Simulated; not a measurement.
**N on hBN monolayer: molecular dynamics**

Purpose: to see how the atoms of the slab or sheet move when hot. The start is relaxed first. Runs: 70 steps of 1 fs under a Nosé-Hoover thermostat at 900 K; 90 steps of 1 fs under a Nosé-Hoover thermostat at 1350 K. The slab cell is 4×4, 1 layer thick, and the adsorbate is set down on it by hand.

Program: an electronic-structure code. Level of theory: DFT PBEsol, plane waves, PAW, scalar-relativistic, collinear spin. These are calculated values, not measurements.

**1. Starting point**

The cell holds 33 atoms (B16N17): a = 10.040 Å, b = 10.040 Å, c = 13.000 Å, α = 90.00°, β = 90.00°, γ = 120.00°.

The coordinates stand in the first input below.

**2. Preparing the start**

Input file input.yaml:

```yaml
crystal:
  lattice:
    - [10.04, 0.0, 0.0]
    - [-5.02, 8.694895, 0.0]
    - [0.0, 0.0, 13.0]
  atoms:
    - { symbol: B, position: [0.0, 0.0, 0.0769231] }
    - { symbol: "N", position: [0.1666667, 0.0833333, 0.0769231] }
    - { symbol: B, position: [0.0, 0.25, 0.0769231] }
    - { symbol: "N", position: [0.1666667, 0.3333333, 0.0769231] }
    - { symbol: B, position: [0.0, 0.5, 0.0769231] }
    - { symbol: "N", position: [0.1666667, 0.5833333, 0.0769231] }
    - { symbol: B, position: [0.0, 0.75, 0.0769231] }
    - { symbol: "N", position: [0.1666667, 0.8333333, 0.0769231] }
    - { symbol: B, position: [0.25, 0.0, 0.0769231] }
    - { symbol: "N", position: [0.4166667, 0.0833333, 0.0769231] }
    - { symbol: B, position: [0.25, 0.25, 0.0769231] }
    - { symbol: "N", position: [0.4166667, 0.3333333, 0.0769231] }
    - { symbol: B, position: [0.25, 0.5, 0.0769231] }
    - { symbol: "N", position: [0.4166667, 0.5833333, 0.0769231] }
    - { symbol: B, position: [0.25, 0.75, 0.0769231] }
    - { symbol: "N", position: [0.4166667, 0.8333333, 0.0769231] }
    - { symbol: B, position: [0.5, 0.0, 0.0769231] }
    - { symbol: "N", position: [0.6666667, 0.0833333, 0.0769231] }
    - { symbol: B, position: [0.5, 0.25, 0.0769231] }
    - { symbol: "N", position: [0.6666667, 0.3333333, 0.0769231] }
    - { symbol: B, position: [0.5, 0.5, 0.0769231] }
    - { symbol: "N", position: [0.6666667, 0.5833333, 0.0769231] }
    - { symbol: B, position: [0.5, 0.75, 0.0769231] }
    - { symbol: "N", position: [0.6666667, 0.8333333, 0.0769231] }
    - { symbol: B, position: [0.75, 0.0, 0.0769231] }
    - { symbol: "N", position: [0.9166667, 0.0833333, 0.0769231] }
    - { symbol: B, position: [0.75, 0.25, 0.0769231] }
    - { symbol: "N", position: [0.9166667, 0.3333333, 0.0769231] }
    - { symbol: B, position: [0.75, 0.5, 0.0769231] }
    - { symbol: "N", position: [0.9166667, 0.5833333, 0.0769231] }
    - { symbol: B, position: [0.75, 0.75, 0.0769231] }
    - { symbol: "N", position: [0.9166667, 0.8333333, 0.0769231] }
    - { symbol: "N", position: [0.2455287, 0.243984, 0.1984615], spin: 1.0 }
magnetization:
  spin_polarized: true
basis:
  ecutwfc: 420.0
kpoints:
  mp_grid: { grid: [1, 1, 1] }
hamiltonian:
  xc: pbesol
scf:
  occupations: { method: fermi_dirac, width: 0.02 }
  lower_state_search: "off"
relax:
  f_tol: 0.08
  max_steps: 25
  adjacent_minimum: "off"
```

On the command line:

```
> dft run input.yaml --threads 2 --pin off --max-ram 5120MiB --backend cpu --events-out ev --progress --plain --runs-dir out
```

Standard output, cut to the lines that bear on the results:

```text
Warning: RAYON_NUM_THREADS=2 ignored (pool sized by the plan → 2); use --threads N
[...]
Pseudopotentials: kind: paw
Pseudopotential: B, paw, valence charge 3, recommended cutoff 420 eV (normal), B.paw
Pseudopotential: N, paw, valence charge 5, recommended cutoff 420 eV (normal), N.paw
Functional definition: PBEsol
[...]
Crystal: 33 atoms, lattice volume = 1134.858 Å³
Basis set: ecut = 420 eV, 22159 PW (Γ), exchange–correlation on 144×144×180 points (8 copies of the dense FFT grid, shifted against one another)
Bands: 100, of which v1, the nominal top of the filled ones, is band 67 counted from 1 (66 counted from 0)
Symmetry: 1 space group operations
Space group: P1 (ITA 1), of the structure as read, at distance tolerance 1.0e-4 Å
[...]
spin-set hold released at iteration 5 (site moments contracting): the magnetisation degrees of freedom join the quasi-Newton model from the next iteration; the mixer history was flushed
[...]
relax step   1: F+E_penalty+E_count = -8912.14106044 eV  Δ(F+E_penalty+E_count) = +0.000e0 eV  max|allowed force component| = 3.714e0 eV/Å  Δτ_max = 0.0000 Å  (9 SCF iters, dr2 threshold 1.00e-4 eV, accepted)
[...]
relax step   2: F+E_penalty+E_count = -8912.85736516 eV  Δ(F+E_penalty+E_count) = -7.163e-1 eV  max|allowed force component| = 1.407e0 eV/Å  Δτ_max = 0.1975 Å  (6 SCF iters, dr2 threshold 1.00e-4 eV, accepted)
[...]
relax step   3: F+E_penalty+E_count = -8912.97364723 eV  Δ(F+E_penalty+E_count) = -1.163e-1 eV  max|allowed force component| = 3.911e-1 eV/Å  Δτ_max = 0.2000 Å  (7 SCF iters, dr2 threshold 1.00e-4 eV, accepted)
[...]
```

**3. More of the same log: start relaxed**

The log, continued:

```text
spin=Collinear: Resta preconditioning applied to the charge; magnetization (m = ρ↑ − ρ↓) channel mixes plain (no charge-response kernel on spin).
relax step   4: F+E_penalty+E_count = -8912.98164918 eV  Δ(F+E_penalty+E_count) = -8.002e-3 eV  max|allowed force component| = 2.869e-1 eV/Å  Δτ_max = 0.0621 Å  (6 SCF iters, dr2 threshold 1.18e-5 eV, accepted)
preconditioner: auto → Resta (q_TF=auto, 1.909 Å⁻¹)  ε∞=1.8  [insulator: Δε(μ)=2.073 eV  Ē_g=13.919 eV  σ=0.020 eV  W_gap=1.00  n_scr=108 (ndim 8)  ℏωp=12.7 eV  f_vac=0.690  D(μ)=0.00/eV (n_scr^D=0)  ε∞_Penn≈1.8  vacuum switching on, ρ_ref=1.4e-2 e/Å³]
spin=Collinear: Resta preconditioning applied to the charge; magnetization (m = ρ↑ − ρ↓) channel mixes plain (no charge-response kernel on spin).
relax step   5: F+E_penalty+E_count = -8912.99700206 eV  Δ(F+E_penalty+E_count) = -1.535e-2 eV  max|allowed force component| = 1.585e-1 eV/Å  Δτ_max = 0.1302 Å  (9 SCF iters, accepted)
preconditioner: auto → Resta (q_TF=auto, 1.909 Å⁻¹)  ε∞=1.8  [insulator: Δε(μ)=2.808 eV  Ē_g=13.868 eV  σ=0.020 eV  W_gap=1.00  n_scr=108 (ndim 8)  ℏωp=12.7 eV  f_vac=0.687  D(μ)=0.00/eV (n_scr^D=0)  ε∞_Penn≈1.8  vacuum switching on, ρ_ref=1.4e-2 e/Å³]
spin=Collinear: Resta preconditioning applied to the charge; magnetization (m = ρ↑ − ρ↓) channel mixes plain (no charge-response kernel on spin).
relax step   6: F+E_penalty+E_count = -8913.03394711 eV  Δ(F+E_penalty+E_count) = -3.695e-2 eV  max|allowed force component| = 3.183e-1 eV/Å  Δτ_max = 0.1916 Å  (7 SCF iters, dr2 threshold 7.66e-6 eV, accepted)
preconditioner: auto → Resta (q_TF=auto, 1.909 Å⁻¹)  ε∞=1.8  [insulator: Δε(μ)=2.932 eV  Ē_g=13.825 eV  σ=0.020 eV  W_gap=1.00  n_scr=108 (ndim 8)  ℏωp=12.7 eV  f_vac=0.686  D(μ)=0.00/eV (n_scr^D=0)  ε∞_Penn≈1.8  vacuum switching on, ρ_ref=1.4e-2 e/Å³]
spin=Collinear: Resta preconditioning applied to the charge; magnetization (m = ρ↑ − ρ↓) channel mixes plain (no charge-response kernel on spin).
relax step   7: F+E_penalty+E_count = -8913.06712610 eV  Δ(F+E_penalty+E_count) = -3.318e-2 eV  max|allowed force component| = 8.181e-2 eV/Å  Δτ_max = 0.2000 Å  (7 SCF iters, dr2 threshold 3.09e-5 eV, accepted)
preconditioner: auto → Resta (q_TF=auto, 1.909 Å⁻¹)  ε∞=1.8  [insulator: Δε(μ)=2.941 eV  Ē_g=13.796 eV  σ=0.020 eV  W_gap=1.00  n_scr=108 (ndim 8)  ℏωp=12.7 eV  f_vac=0.685  D(μ)=0.00/eV (n_scr^D=0)  ε∞_Penn≈1.8  vacuum switching on, ρ_ref=1.4e-2 e/Å³]
spin=Collinear: Resta preconditioning applied to the charge; magnetization (m = ρ↑ − ρ↓) channel mixes plain (no charge-response kernel on spin).
relax step   8: F+E_penalty+E_count = -8913.07544022 eV  Δ(F+E_penalty+E_count) = -8.314e-3 eV  max|allowed force component| = 1.868e-2 eV/Å  Δτ_max = 0.1126 Å  (8 SCF iters, accepted)
Magnetization: 3.0000 μB (68.0000 up, 65.0000 down)
Absolute magnetization: 3.0187 μB (∫|ρ↑−ρ↓|, with the PAW one-centre terms)
Spin contamination: 0.0032 ħ² per cell (⟨S²⟩ above its minimum at these occupations)
Per-site moments (μB) at R_I (Å): [(3.220294205748135e-5, 0.5976380069624146), (0.012313936922597803, 0.5977786731064976), (5.696279247014128e-5, 0.5976165214167516), (0.013412705782748608, 0.5977822106282278), (3.1494550511566536e-5, 0.5977766908301385), (0.00016884905097328044, 0.5976208037016433), (3.327974144869531e-5, 0.5977829702469443), (0.0001619535274326753, 0.5976384575010053), (3.1646721859208294e-5, 0.5976384575010053), (0.0013536587062698664, 0.5977041753688888), (-0.0016243441389172776, 0.5982156021717052), (0.013844733380137572, 0.5977906189835269), (5.343104985546877e-5, 0.5976208037016433), (0.0014120907610660194, 0.5977191435142416), (-5.95074533192293e-6, 0.5977451569784497), (0.0003439879444752195, 0.5977305628929246), (-8.46935410358843e-5, 0.5977305628929246), (0.0003694408569832849, 0.5977342409287127), (6.597184921578533e-5, 0.5976103043576835), (0.00018152347129682923, 0.5976103043576835), (6.295309989613773e-5, 0.5976143802535564), (0.0001739637472165003, 0.5976143802535564), (-8.597686572721121e-5, 0.5977307869262133), (0.000351003210202945, 0.5977320163154546), (-8.425683379889342e-5, 0.5977320163154546), (0.0013360146054282476, 0.5977071937940241), (-3.0049234457272824e-6, 0.5977461804768042), (0.0001783716545142896, 0.5976165214167516), (3.108727129243174e-5, 0.5977735052600069), (0.0003219133321773587, 0.5977735052600069), (-5.184178403722775e-6, 0.5977473721153118), (0.00016390473203216848, 0.5976380069624146), (2.5803403985063116, 1.1080474224765937)]
Free energy (F): -8913.075440 eV
Harris-Foulkes:  -8913.075440 eV  (|F-HF|=1.26e-8)
Internal energy: -8913.075440 eV  (E = F + TS)
E sigma→0 (E₀):  -8913.075440 eV
Fermi energy:    -2.574282 eV
--- Per-component energies (eV) ---
  E_band       = -1357.398996
  E_kinetic    = 3037.602348
  E_local      = -32462.732583  (includes V_loc(G=0)·N_el)
  E_nonlocal   = 974.643916
  E_hartree    = 14681.647184
  E_xc         = -1511.526190
  E_vxc        = -1884.373762  (∫ρ·V_xc dr)
  E_paw        = -3304.263529  (= ΣΔE_a)
  E_vpaw       = -385.824206  (= ΣTr[D̂ρ^β])
  E_aug_tail   = 0.001628  (compensation charges beyond the density's cutoff)
  E_ewald      = 9670.838732
  E_core_change = 0.713055  (= ΣΔE_core)
  E_smearing   = -0.000000  (= −TS)
  E_closure    = 0.000000  (closes the sum)
  Σ components = -8913.075440   (vs F -8913.075440, Δ=0.00e0)
--- Forces (eV/Å), atoms counted from 1 ---
  atom   1  B     -0.00572444    -0.00902913    -0.00421682
  atom   2  N      0.00025880     0.00804242     0.00470274
  atom   3  B     -0.01115153    -0.00030172    -0.00418741
  atom   4  N      0.00866944    -0.00361975     0.00537093
  atom   5  B     -0.00072496     0.00073788     0.00100093
  atom   6  N      0.00030725     0.00109474    -0.00023737
  atom   7  B      0.00001006    -0.00073135     0.00081560
  atom   8  N      0.00082619     0.00008548    -0.00008222
  atom   9  B      0.00587789    -0.00904519    -0.00427147
  atom  10  N     -0.00411787     0.00213622     0.00045397
  atom  11  B     -0.00020692    -0.00160871    -0.01355880
[...]
  atom  12  N     -0.00862371    -0.00393799     0.00585652
  atom  13  B     -0.00542898     0.01041029    -0.00405873
  atom  14  N     -0.00008053    -0.00571338     0.00120621
  atom  15  B     -0.00200930    -0.00119159     0.00160846
  atom  16  N     -0.00130468    -0.00075922     0.00103511
  atom  17  B      0.00171052    -0.00058471    -0.00161285
  atom  18  N      0.00005645     0.00196907     0.00096972
  atom  19  B      0.01118156    -0.00007511    -0.00415817
  atom  20  N      0.00088765    -0.00084502    -0.00021784
  atom  21  B      0.00572944     0.01020135    -0.00399115
  atom  22  N     -0.00034521     0.00119722    -0.00031277
  atom  23  B      0.00014070     0.00237599    -0.00182760
  atom  24  N      0.00145066    -0.00079560     0.00121069
  atom  25  B     -0.00143821    -0.00061410    -0.00162280
  atom  26  N      0.00372864     0.00198958     0.00013184
  atom  27  B     -0.00018583     0.00175030     0.00194550
  atom  28  N     -0.00068940    -0.00077353    -0.00017663
  atom  29  B      0.00071031     0.00072385     0.00104745
  atom  30  N      0.00008808     0.00010803    -0.00289652
  atom  31  B      0.00181901    -0.00128627     0.00166582
  atom  32  N     -0.00076331     0.00018735    -0.00013771
  atom  33  N     -0.00065984    -0.00210498     0.01868770
  max |Σ_I F_I| component: 1.42e-4 eV/Å
--- Relaxed structure (8 steps of the walk, 8 accepted, 0 SCFs on fresh bases) ---
  F+E_penalty+E_count = -8913.07544022 eV   max|allowed force component| = 1.868e-2 eV/Å
  atoms:
    - { symbol: B, position: [-0.00033278319540338213, -0.0004104701441250497, 0.07439389036261464] }
    - { symbol: N, position: [0.1663347259305877, 0.08284929566917101, 0.07414094470155436] }
    - { symbol: B, position: [-0.0003473818530923545, 0.2496053885507879, 0.0743055405254342] }
    - { symbol: N, position: [0.16632075814419983, 0.3330257076582889, 0.07396523026624563] }
    - { symbol: B, position: [-0.00027502919343927457, 0.4996275692058612, 0.07426131906386844] }
    - { symbol: N, position: [0.16639870634552603, 0.5829748977604134, 0.07426119225970716] }
    - { symbol: B, position: [-0.00027343198153489956, 0.7496313047547906, 0.07431472580759732] }
    - { symbol: N, position: [0.16639971140416654, 0.8329606269392018, 0.07433051178953957] }
    - { symbol: B, position: [0.24974277520694743, -0.0004105265885288444, 0.07438130136510018] }
    - { symbol: N, position: [0.41639816452634293, 0.08295764594865124, 0.074454460992895] }
    - { symbol: B, position: [0.24972957696823286, 0.24963556801201175, 0.07486463126488335] }
    - { symbol: N, position: [0.4165339370341187, 0.33303019965045927, 0.07388868303747945] }
    - { symbol: B, position: [0.2497433929999461, 0.4996956445358682, 0.07426314727507664] }
    - { symbol: N, position: [0.4163972230835502, 0.582972194087226, 0.07438282905528702] }
    - { symbol: B, position: [0.2497374835252284, 0.7496373777435246, 0.07435550116951226] }
    - { symbol: N, position: [0.41639604053242846, 0.8329633345187392, 0.07444877019123643] }
    - { symbol: B, position: [0.49973227271389453, -0.00038212869779743607, 0.07448749100747756] }
    - { symbol: N, position: [0.6663879702858627, 0.08295481962164948, 0.0744371855257916] }
    - { symbol: B, position: [0.49977865301175706, 0.24960455442579177, 0.07425437668327682] }
    - { symbol: N, position: [0.6663996587635087, 0.3329547868274403, 0.07422769449132839] }
    - { symbol: B, position: [0.499778066708876, 0.49970185541017687, 0.07422455693592292] }
    - { symbol: N, position: [0.6664002144679233, 0.582976742888567, 0.07423070482591883] }
    - { symbol: B, position: [0.49973319210146877, 0.7496458794162596, 0.07446509683669296] }
    - { symbol: N, position: [0.6663883075272565, 0.832963632777102, 0.07444223002197455] }
    - { symbol: B, position: [0.7497072643835316, -0.0003814345815768859, 0.0744960978775495] }
    - { symbol: N, position: [0.9163815332746781, 0.08295758400125734, 0.07448494115963908] }
    - { symbol: B, position: [0.7497200789411179, 0.24961520358739067, 0.07431882431187403] }
    - { symbol: N, position: [0.9163789542009446, 0.3329544537571842, 0.07425763358865987] }
    - { symbol: B, position: [0.749725656119393, 0.4996281587422689, 0.07423887628778161] }
    - { symbol: N, position: [0.9163921511456921, 0.5829621474542025, 0.07429895950737994] }
    - { symbol: B, position: [0.7497230392116366, 0.7496391962434271, 0.07434402795086492] }
    - { symbol: N, position: [0.9163829009725202, 0.8329608192100955, 0.07433022829675952] }
    - { symbol: N, position: [0.2542821166921323, 0.25581477061422, 0.28144909556307585] }
```

Run time: 82 s. Hardware: 2 threads of Intel Xeon Platinum 8488C (Sapphire Rapids), shared host; peak memory 1.2 GiB.

Relaxation path:

| step | energy from step 1 (eV/cell) | largest force component (eV/Å) |
| --- | --- | --- |
| 1 | 0.0000 | 3.7136 |
| 2 | -0.7163 | 1.4072 |
| 3 | -0.8326 | 0.3911 |
| 4 | -0.8406 | 0.2869 |
| 5 | -0.8559 | 0.1585 |
| 6 | -0.8929 | 0.3183 |
| 7 | -0.9261 | 0.0818 |
| 8 | -0.9344 | 0.0187 |

Step 1 is the start.

The atom that moved most is N33, by 1.08 Å.

**4. Run 1**

70 steps of 1 fs under a Nosé-Hoover thermostat at 900 K, from the relaxed start.

Input file input.yaml:

```yaml
crystal:
  lattice:
    - [10.04, 0.0, 0.0]
    - [-5.02, 8.694895, 0.0]
    - [0.0, 0.0, 13.0]
  atoms:
    - { symbol: B, position: [-0.00033278, -0.00041047, 0.07439389] }
    - { symbol: "N", position: [0.16633473, 0.0828493, 0.07414094] }
    - { symbol: B, position: [-0.00034738, 0.24960539, 0.07430554] }
    - { symbol: "N", position: [0.16632076, 0.33302571, 0.07396523] }
    - { symbol: B, position: [-0.00027503, 0.49962757, 0.07426132] }
    - { symbol: "N", position: [0.16639871, 0.5829749, 0.07426119] }
    - { symbol: B, position: [-0.00027343, 0.7496313, 0.07431473] }
    - { symbol: "N", position: [0.16639971, 0.83296063, 0.07433051] }
    - { symbol: B, position: [0.24974278, -0.00041053, 0.0743813] }
    - { symbol: "N", position: [0.41639816, 0.08295765, 0.07445446] }
    - { symbol: B, position: [0.24972958, 0.24963557, 0.07486463] }
    - { symbol: "N", position: [0.41653394, 0.3330302, 0.07388868] }
    - { symbol: B, position: [0.24974339, 0.49969564, 0.07426315] }
    - { symbol: "N", position: [0.41639722, 0.58297219, 0.07438283] }
    - { symbol: B, position: [0.24973748, 0.74963738, 0.0743555] }
    - { symbol: "N", position: [0.41639604, 0.83296333, 0.07444877] }
    - { symbol: B, position: [0.49973227, -0.00038213, 0.07448749] }
    - { symbol: "N", position: [0.66638797, 0.08295482, 0.07443719] }
    - { symbol: B, position: [0.49977865, 0.24960455, 0.07425438] }
    - { symbol: "N", position: [0.66639966, 0.33295479, 0.07422769] }
    - { symbol: B, position: [0.49977807, 0.49970186, 0.07422456] }
    - { symbol: "N", position: [0.66640021, 0.58297674, 0.0742307] }
    - { symbol: B, position: [0.49973319, 0.74964588, 0.0744651] }
    - { symbol: "N", position: [0.66638831, 0.83296363, 0.07444223] }
    - { symbol: B, position: [0.74970726, -0.00038143, 0.0744961] }
    - { symbol: "N", position: [0.91638153, 0.08295758, 0.07448494] }
    - { symbol: B, position: [0.74972008, 0.2496152, 0.07431882] }
    - { symbol: "N", position: [0.91637895, 0.33295445, 0.07425763] }
    - { symbol: B, position: [0.74972566, 0.49962816, 0.07423888] }
    - { symbol: "N", position: [0.91639215, 0.58296215, 0.07429896] }
    - { symbol: B, position: [0.74972304, 0.7496392, 0.07434403] }
    - { symbol: "N", position: [0.9163829, 0.83296082, 0.07433023] }
    - { symbol: "N", position: [0.25428212, 0.25581477, 0.2814491], spin: 2.58 }
magnetization:
  spin_polarized: true
basis:
  ecutwfc: 420.0
kpoints:
  mp_grid: { grid: [1, 1, 1] }
hamiltonian:
  xc: pbesol
scf:
  occupations: { method: fermi_dirac, width: 0.02 }
  lower_state_search: "off"
md:
  timestep: 1
  n_steps: 70
  ensemble: nvt_nose_hoover
  temperature: 900.0
  initial_velocities: maxwell_boltzmann
  seed: 565026
  nose_hoover: { tau: 100.0, chain_length: 3 }
```

On the command line:

```
> dft run input.yaml --threads 2 --pin off --max-ram 5120MiB --backend cpu --events-out ev --progress --plain --runs-dir out
```

Standard output, cut to the lines that bear on the results:

```text
Warning: md: disabling space-group detection — thermal motion breaks the input geometry's symmetry, so no spatial operation reduces the k-mesh or symmetrises the density; time reversal is kept, so that k and −k are solved as one point where they differ and the mesh holds both, and exact [...]
Warning: RAYON_NUM_THREADS=2 ignored (pool sized by the plan → 2); use --threads N
[...]
[... 3 set-up lines as earlier in the session ...]
[...]
spin-set hold released at iteration 7 (site moments contracting): the magnetisation degrees of freedom join the quasi-Newton model from the next iteration; the mixer history was flushed
[...]
md step     0: t =     0.00 fs  T =   900.0 K  F+E_penalty+E_count = -8913.07544022 eV  E_kin = 3.722688 eV  conserved = -8909.35275225 eV  (12 SCF iters)
[...]
md step     2: t =     2.00 fs  T =   813.3 K  F+E_penalty+E_count = -8912.71289111 eV  E_kin = 3.364264 eV  conserved = -8909.34865304 eV  (7 SCF iters)
[...]
md step     3: t =     3.00 fs  T =   720.1 K  F+E_penalty+E_count = -8912.32238393 eV  E_kin = 2.978431 eV  conserved = -8909.34406243 eV  (7 SCF iters)
```

**5. The log goes on: dynamics from the start**

The log, continued, cut to the lines that bear on the results:

```text
md step     4: t =     4.00 fs  T =   614.8 K  F+E_penalty+E_count = -8911.88181335 eV  E_kin = 2.543048 eV  conserved = -8909.33905777 eV  (7 SCF iters)
[...]
md step    20: t =    20.00 fs  T =   500.1 K  F+E_penalty+E_count = -8911.38257615 eV  E_kin = 2.068398 eV  conserved = -8909.34034036 eV  (7 SCF iters)
[...]
  atom   4  N     -1.04188684     0.17154879    -0.00074353
  atom   5  B     -0.96266391    -0.21154612     1.17778094
  atom   6  N      0.79073504     1.53101968    -0.20191894
  atom   7  B      1.00115787    -2.40640119     0.80909158
  atom   8  N     -1.21083793     2.38102379    -0.25222596
[...]
--- MD trajectory: 70 steps, t = 0.0 → 70.0 fs ---
  final state: T = 644.2 K   F+E_penalty+E_count = -8911.55774168 eV   E_kin = 2.664560 eV
  conserved energy: peak-to-peak 1.970e-2 eV (5.971e-4 eV/atom) over 70.0 fs
```

It took 11 min on 2 threads of Intel Xeon Platinum 8488C (Sapphire Rapids), shared host; peak memory 1.2 GiB.

(Continued in part 2 of 3.)
